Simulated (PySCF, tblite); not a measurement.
**C6H11BS2: geometry, infrared bands and NMR shifts**

Wanted: the infrared bands and NMR shifts of C6H11BS2 (`B1SC[C@@H](C2CCC2)S1`), by calculation.

The runs use tblite 0.8.0 and PySCF 2.14.0, with density-fitted response routines of our own; the level of theory stands in each step. All values are computed, except where a source is named. Atoms are numbered from 0 throughout.

## (1) The molecule as given

20 atoms, charge 0, multiplicity 1; geometry from: force field or distance geometry start.

Bonds of the start (Å): B0–S1 1.88, S1–C2 1.82, C2–C3 1.51, C3–C4 1.52, C4–C5 1.54, C5–C6 1.49, C6–C7 1.52, C3–S8 1.81, S8–B0 1.90, C7–C4 1.52, B0–H9 1.17, C2–H10 1.12, C2–H11 1.10, C3–H12 1.12, C4–H13 1.08, C5–H14 1.13, C5–H15 1.09, C6–H16 1.12, C6–H17 1.09, C7–H18 1.09, C7–H19 1.11.

## (2) Geometry optimisation with GFN2-xTB

What the job is given:

```
{"job": {"kind": "relax", "xc": "GFN2-xTB", "basis": "xTB"}, "charge": 0, "multiplicity": 1}
B      3.330500     0.631200     0.039200
S      2.705500    -0.965400     0.821100
C      1.482600    -1.449700    -0.438300
C      0.676400    -0.206300    -0.745500
C     -0.389800     0.079800     0.303500
C     -1.180500     1.347300    -0.049700
C     -2.411500     0.636900     0.391900
C     -1.693000    -0.658000     0.045800
S      1.832200     1.159000    -0.995000
H      4.429000     0.800800    -0.323200
H      2.028700    -1.694900    -1.386900
H      0.883700    -2.303200    -0.098700
H      0.098800    -0.359200    -1.688300
H     -0.060600     0.071900     1.333900
H     -0.866300     2.233800     0.568300
H     -1.135200     1.521700    -1.122700
H     -2.662200     0.704500     1.478300
H     -3.279600     0.818000    -0.243700
H     -1.921900    -1.482900     0.726800
H     -1.871800    -0.874700    -1.029500
```

Launch:

```sh
> OMP_NUM_THREADS=1 python probes_run.py task.json out
```

The driver reads the jobs from task.json and runs them one after another.

The log of the run:

```text
step      E/eV     max force
  0    -712.33916    3.195
  1    -712.72036    2.197
  2    -712.95863    1.296
  3    -713.12636    1.077
  4    -713.23925    0.952
  5    -713.30635    0.561
  6    -713.33478    0.493
  7    -713.36184    0.450
  8    -713.38293    0.473
  9    -713.41056    0.486
 10    -713.43609    0.432
 11    -713.46560    0.474
 12    -713.49425    0.518
 13    -713.51797    0.372
 14    -713.53488    0.271
 15    -713.54717    0.243
 16    -713.55681    0.253
 17    -713.56494    0.206
 18    -713.57127    0.198
 19    -713.57682    0.199
 20    -713.58252    0.174
 21    -713.58805    0.175
 22    -713.59277    0.121
 23    -713.59628    0.108
 24    -713.59893    0.112
 25    -713.60127    0.112
 26    -713.60336    0.108
 27    -713.60515    0.095
 28    -713.60673    0.089
 29    -713.60808    0.085
 30    -713.60925    0.079
 31    -713.61026    0.082
 32    -713.61109    0.067
 33    -713.61174    0.065
 34    -713.61228    0.056
 35    -713.61283    0.058
 36    -713.61349    0.070
 37    -713.61435    0.066
 38    -713.61544    0.089
 39    -713.61684    0.114
 40    -713.61858    0.106
 41    -713.62050    0.099
 42    -713.62229    0.097
 43    -713.62384    0.110
 44    -713.62534    0.111
 45    -713.62697    0.109
 46    -713.62850    0.097
 47    -713.62953    0.056
 48    -713.63005    0.052
 49    -713.63037    0.051
 50    -713.63067    0.048
 51    -713.63101    0.047
 52    -713.63134    0.044
 53    -713.63160    0.031
 54    -713.63176    0.024
 55    -713.63185    0.023
 56    -713.63192    0.019
 57    -713.63200    0.019
 58    -713.63210    0.027
 59    -713.63221    0.028
 60    -713.63230    0.018
 61    -713.63238    0.018
 62    -713.63246    0.018
 63    -713.63254    0.022
 64    -713.63260    0.018
 65    -713.63265    0.015
 66    -713.63270    0.015
 67    -713.63276    0.021
 68    -713.63285    0.023
 69    -713.63294    0.030
 70    -713.63306    0.032
 71    -713.63324    0.036
 72    -713.63351    0.051
 73    -713.63388    0.058
 74    -713.63426    0.047
 75    -713.63454    0.041
 76    -713.63477    0.035
 77    -713.63502    0.039
 78    -713.63526    0.034
 79    -713.63543    0.020
 80    -713.63551    0.016
 81    -713.63555    0.013
 82    -713.63557    0.009
```

Hardware: 1 thread of Arm Neoverse V1, shared host.

Relaxation path: (not every step is listed)

| step | energy from step 0 (eV) | largest force (eV/Å) |
| --- | --- | --- |
| 0 | 0.0000 | 3.1953 |
| 1 | -0.3812 | 2.1969 |
| 2 | -0.6195 | 1.2960 |
| 3 | -0.7872 | 1.0772 |
| 4 | -0.9001 | 0.9516 |
| 5 | -0.9672 | 0.5611 |
| 6 | -0.9956 | 0.4926 |
| 7 | -1.0227 | 0.4498 |
| 8 | -1.0438 | 0.4731 |
| 14 | -1.1957 | 0.2705 |
| 20 | -1.2434 | 0.1736 |
| 26 | -1.2642 | 0.1078 |
| 32 | -1.2719 | 0.0667 |
| 38 | -1.2763 | 0.0888 |
| 44 | -1.2862 | 0.1106 |
| 50 | -1.2915 | 0.0480 |
| 56 | -1.2928 | 0.0194 |
| 62 | -1.2933 | 0.0185 |
| 68 | -1.2937 | 0.0230 |
| 74 | -1.2951 | 0.0466 |
| 77 | -1.2959 | 0.0386 |
| 78 | -1.2961 | 0.0340 |
| 79 | -1.2963 | 0.0197 |
| 80 | -1.2963 | 0.0158 |
| 81 | -1.2964 | 0.0128 |
| 82 | -1.2964 | 0.0089 |

Distances of close pairs at the start and the end, largest changes first:

```csv
bond,before (Å),after (Å),change (Å)
B0–S8,1.896,1.773,-0.123
B0–S1,1.884,1.774,-0.111
C5–C6,1.488,1.536,+0.048
C3–S8,1.806,1.853,+0.047
C5–H14,1.125,1.087,-0.038
C2–H10,1.122,1.091,-0.031
C6–H16,1.117,1.087,-0.030
C3–H12,1.116,1.093,-0.023
```

The end geometry stands in the next job.

## (3) Infrared spectrum with GFN2-xTB

What the job is given:

```
{"job": {"kind": "ir", "xc": "GFN2-xTB", "basis": "xTB"}, "charge": 0, "multiplicity": 1}
B      3.110014     0.456281     0.027823
S      2.796750    -1.213041     0.539213
C      1.409880    -1.500035    -0.634545
C      0.676264    -0.202164    -0.911939
C     -0.296550     0.163055     0.196497
C     -1.149442     1.423244    -0.029809
C     -2.412663     0.617041     0.307447
C     -1.586445    -0.677586     0.274323
S      1.924026     1.156624    -1.088117
H      4.038779     1.049781     0.394841
H      1.853518    -1.911665    -1.542450
H      0.748440    -2.240434    -0.186932
H      0.153333    -0.256546    -1.870068
H      0.237667     0.189019     1.149445
H     -0.929796     2.265233     0.622066
H     -1.116215     1.763626    -1.062901
H     -2.808918     0.841515     1.294973
H     -3.220465     0.679789    -0.417747
H     -1.674889    -1.320955     1.146969
H     -1.758437    -1.272104    -0.621822
```

The log of the run:

```text
mode    cm-1     km/mol
  1      58.0      0.23
  2      66.5      0.24
  3      91.3      0.13
  4     139.6      0.02
  5     225.5     10.70
  6     268.7      0.29
  7     335.5      0.91
  8     364.5      1.23
  9     413.5      1.11
 10     535.8      3.53
 11     663.6     53.33
 12     670.4     13.08
 13     693.1      1.78
 14     734.9      7.64
 15     749.0      1.34
 16     790.2     24.81
 17     801.8      3.35
 18     818.9      0.26
 19     861.6      2.60
 20     931.0      6.27
 21     976.7    134.05
 22     998.1      0.95
 23    1026.1      0.14
 24    1038.5      0.20
 25    1055.3      0.06
 26    1075.2      2.04
 27    1085.6      0.41
 28    1117.1      0.51
 29    1161.2      6.20
 30    1175.6      2.05
 31    1186.7      0.08
 32    1191.5      1.26
 33    1232.9      1.04
 34    1237.9      0.11
 35    1247.0      4.35
 36    1252.5      1.60
 37    1261.9      0.16
 38    1267.2      6.26
 39    1342.3      0.62
 40    1441.5      2.03
 41    1473.1      0.17
 42    1475.8      0.15
 43    1494.2      0.32
 44    2730.9     67.20
 45    2949.9      1.19
 46    2957.4     33.29
 47    2974.9     13.43
 48    2996.9     14.20
 49    3006.3      3.30
 50    3007.5      2.50
 51    3014.1     26.45
 52    3022.6     54.54
 53    3023.6     58.91
 54    3028.1     56.37
```

Which atoms move in the most intense modes:

| cm⁻¹ | km/mol | atoms |
| --- | --- | --- |
| 664 | 53.3 | H9 55 %, B0 17 % |
| 977 | 134.1 | H9 53 %, B0 40 % |
| 2731 | 67.2 | H9 92 % |
| 2957 | 33.3 | H13 71 %, H12 17 % |
| 3014 | 26.4 | H18 71 %, H19 16 % |
| 3023 | 54.5 | H14 40 %, H17 39 %, H16 11 % |
| 3024 | 58.9 | H15 45 %, H17 30 % |
| 3028 | 56.4 | H16 57 %, H14 27 % |

## (4) Shielding tensors: PBE0/pcSseg-1

The job, as its differences from that of step 3:

```diff
@@ -1,2 +1,2 @@
-{"job": {"kind": "ir", "xc": "GFN2-xTB", "basis": "xTB"}, "charge": 0, "multiplicity": 1}
+{"job": {"kind": "nmr", "xc": "PBE0", "basis": "pcSseg-1"}, "charge": 0, "multiplicity": 1}
 B      3.110014     0.456281     0.027823
```

With the program's defaults for keys left out, this is: GIAO PBE0/pcSseg-1 NMR shielding, non-relativistic, gas phase.

The log of the run:

```text
coarse grid: 17672 points
cycle   1  E = -1055.7682379393  dE =  1.247e+00  |g| = 3.462e-01  |ddm| = 4.204e+00
cycle   2  E = -1055.7667672474  dE =  1.471e-03  |g| = 3.799e-01  |ddm| = 7.819e-01
cycle   3  E = -1055.8039684924  dE = -3.720e-02  |g| = 5.155e-02  |ddm| = 4.030e-01
cycle   4  E = -1055.8045160544  dE = -5.476e-04  |g| = 1.995e-02  |ddm| = 6.985e-02
cycle   5  E = -1055.8045988069  dE = -8.275e-05  |g| = 7.078e-03  |ddm| = 2.586e-02
cycle   6  E = -1055.8046112560  dE = -1.245e-05  |g| = 2.439e-03  |ddm| = 1.189e-02
cycle   7  E = -1055.8046127214  dE = -1.465e-06  |g| = 4.356e-04  |ddm| = 3.399e-03
final grid: 161040 points
cycle   8  E = -1055.8645875067  dE = -5.227e-05  |g| = 1.104e-02  |ddm| = 4.176e-02
cycle   9  E = -1055.8645623432  dE =  2.516e-05  |g| = 1.479e-02  |ddm| = 2.546e-02
cycle  10  E = -1055.8646186632  dE = -5.632e-05  |g| = 1.045e-03  |ddm| = 1.615e-02
cycle  11  E = -1055.8646189188  dE = -2.556e-07  |g| = 3.703e-04  |ddm| = 1.742e-03
cycle  12  E = -1055.8646189536  dE = -3.484e-08  |g| = 6.415e-05  |ddm| = 4.009e-04
cycle  13  E = -1055.8646189545  dE = -8.995e-10  |g| = 2.944e-05  |ddm| = 1.009e-04
converged SCF energy = -1055.8646189545

GIAO shielding tensors (ppm)
atom      isotropic    diamagn.    paramagn.     s11        s22        s33       span
  0 B       42.162     198.878    -156.715     -6.471     18.440    114.518    120.988
  1 S      417.184    1057.235    -640.052    274.162    377.839    599.549    325.387
  2 C      141.629     249.738    -108.109    103.140    159.261    162.485     59.346
  3 C      118.222     248.830    -130.609     82.978    121.316    150.371     67.392
  4 C      150.547     248.299     -97.752    126.317    156.790    168.533     42.215
  5 C      159.664     248.428     -88.764    145.759    150.364    182.870     37.112
  6 C      171.974     252.498     -80.524    163.085    169.903    182.933     19.848
  7 C      159.881     249.177     -89.296    146.031    150.717    182.894     36.863
  8 S      369.729    1058.305    -688.575    252.717    379.966    476.505    223.788
  9 H       25.212      28.691      -3.479     24.806     25.039     25.792      0.987
 10 H       28.567      30.104      -1.537     21.923     27.414     36.364     14.441
 11 H       28.570      31.271      -2.701     22.854     28.606     34.251     11.397
 12 H       28.198      33.235      -5.037     25.514     26.264     32.815      7.301
 13 H       29.362      33.096      -3.734     24.764     30.167     33.154      8.390
 14 H       29.503      30.554      -1.051     25.107     28.149     35.253     10.146
 15 H       30.006      31.549      -1.543     25.848     30.547     33.621      7.773
 16 H       29.822      30.104      -0.282     26.553     26.740     36.174      9.622
 17 H       29.891      29.625       0.267     25.956     26.636     37.082     11.125
 18 H       29.584      31.024      -1.440     25.366     27.841     35.546     10.180
 19 H       30.155      31.951      -1.796     26.465     29.841     34.157      7.692
```

Wall time 43 s (1 thread of Arm Neoverse V1, shared host); peak memory 0.93 GiB.

Shifts follow as δ = σ(reference) − σ, with reference shieldings (ppm) from runs at the same level and on the same kind of geometry: 1H TMS 31.72, 13C TMS 186.9, 11B BF3·OEt2 100.1, 33S CS2 504. The references are single molecules in the gas phase.

```csv
atoms,environment,σ (ppm),δ (ppm),δ scaled to CDCl3
C3,sp3 CH bonded to S,118.2,68.7,60.7
C2,sp3 CH2 bonded to S,141.6,45.3,37.9
C4,sp3 CH in a ring,150.5,36.4,33.6
C5,sp3 CH2 in a ring,159.7,27.3,24.7
C7,sp3 CH2 in a ring,159.9,27.0,24.5
C6,sp3 CH2 in a ring,172.0,15.0,12.7
H9,"hydrogen on a boron bonded to 2 S, in a 5-membered ring",25.21,6.50,–
H12,hydrogen on an sp3 CH bonded to S,28.20,3.52,3.42
H10,hydrogen on an sp3 CH2 bonded to S,28.57,3.15,3.08
H11,hydrogen on an sp3 CH2 bonded to S,28.57,3.15,3.07
H13,hydrogen on an sp3 CH in a ring,29.36,2.36,2.33
H14,hydrogen on an sp3 CH2 in a ring,29.50,2.21,2.19
H18,hydrogen on an sp3 CH2 in a ring,29.58,2.13,2.12
H16,hydrogen on an sp3 CH2 in a ring,29.82,1.89,1.89
H17,hydrogen on an sp3 CH2 in a ring,29.89,1.83,1.83
H15,hydrogen on an sp3 CH2 in a ring,30.01,1.71,1.72
H19,hydrogen on an sp3 CH2 in a ring,30.15,1.56,1.58
B0,"boron bonded to 2 S, H, in a 5-membered ring",42.2,57.9,–
S8,"sulfur bonded to C, B, in a 5-membered ring",370,134,–
S1,"sulfur bonded to C, B, in a 5-membered ring",417,87,–
```

The scaled column applies a straight-line fit of computed shieldings to shifts measured in CDCl3, with any fitted terms for Cl, Br or S neighbours (root-mean-square error 0.16 ppm for H, 1.9 ppm for C).

Charges from the same density, by scheme (e):

| atoms | Mulliken | IAO | Hirshfeld | ESP fit |
| --- | --- | --- | --- | --- |
| B0 | 0.09 | -0.25 | 0.03 | 0.17 |
| S1 | -0.11 | 0.11 | -0.02 | -0.20 |
| C2 | -0.23 | -0.34 | -0.07 | -0.13 |
| C3 | -0.35 | -0.17 | -0.02 | -0.39 |
| C4 | -0.30 | -0.11 | -0.03 | 0.45 |
| C5 | -0.12 | -0.27 | -0.08 | -0.27 |
| C6 | -0.22 | -0.26 | -0.07 | -0.04 |
| C7 | -0.14 | -0.27 | -0.07 | -0.17 |
| S8 | -0.05 | 0.10 | -0.01 | -0.19 |

Mayer bond orders: B0–S1 1.20, S1–C2 0.98, C2–C3 1.01, C3–C4 0.91, C4–C5 1.01, C5–C6 1.05, C6–C7 1.05, C3–S8 1.01, S8–B0 1.20, C7–C4 0.99.

Ring of atoms B0, S1, C2, C3, S8: NICS(0) -7.0, NICS(1) -4.9, NICS(1)zz -4.7 ppm.

Ring of atoms C4, C5, C6, C7: NICS(0) 0.3, NICS(1) -0.3, NICS(1)zz 4.9 ppm.

## (5) Summary of results

| quantity | value |
| --- | --- |
| strongest single infrared mode (GFN2-xTB) | 977 cm⁻¹, 134 km/mol |
| zero-point energy (GFN2-xTB) | 101.1 kcal/mol |
| 13C shifts against TMS (PBE0/pcSseg-1) | 68.7, 45.3, 36.4, 27.3, 27.0, 15.0 ppm |
| 1H shifts against TMS (PBE0/pcSseg-1) | 6.50, 3.52, 3.15, 3.15, 2.36, 2.21, 2.13, 1.89, 1.83, 1.71, 1.56 ppm |
| 11B shifts against BF3·OEt2 (PBE0/pcSseg-1) | 57.9 ppm |
| 33S shifts against CS2 (PBE0/pcSseg-1) | 134, 87 ppm |

**Reading.** The optimisation took 82 steps and gained 1.296 eV; among the bonded pairs, B0–S8 changed most, from 1.896 to 1.773 Å. No mode is imaginary among the 54: a minimum at this level. The strongest single mode, at 977 cm⁻¹, moves mainly H9 and B0. GFN2-xTB is a fitted tight-binding method: band positions and strengths are rough. Its intensities can rank the bands wrongly. At PBE0/pcSseg-1: The widest tensor belongs to S1: span 325 ppm, with a paramagnetic part of -640 ppm.
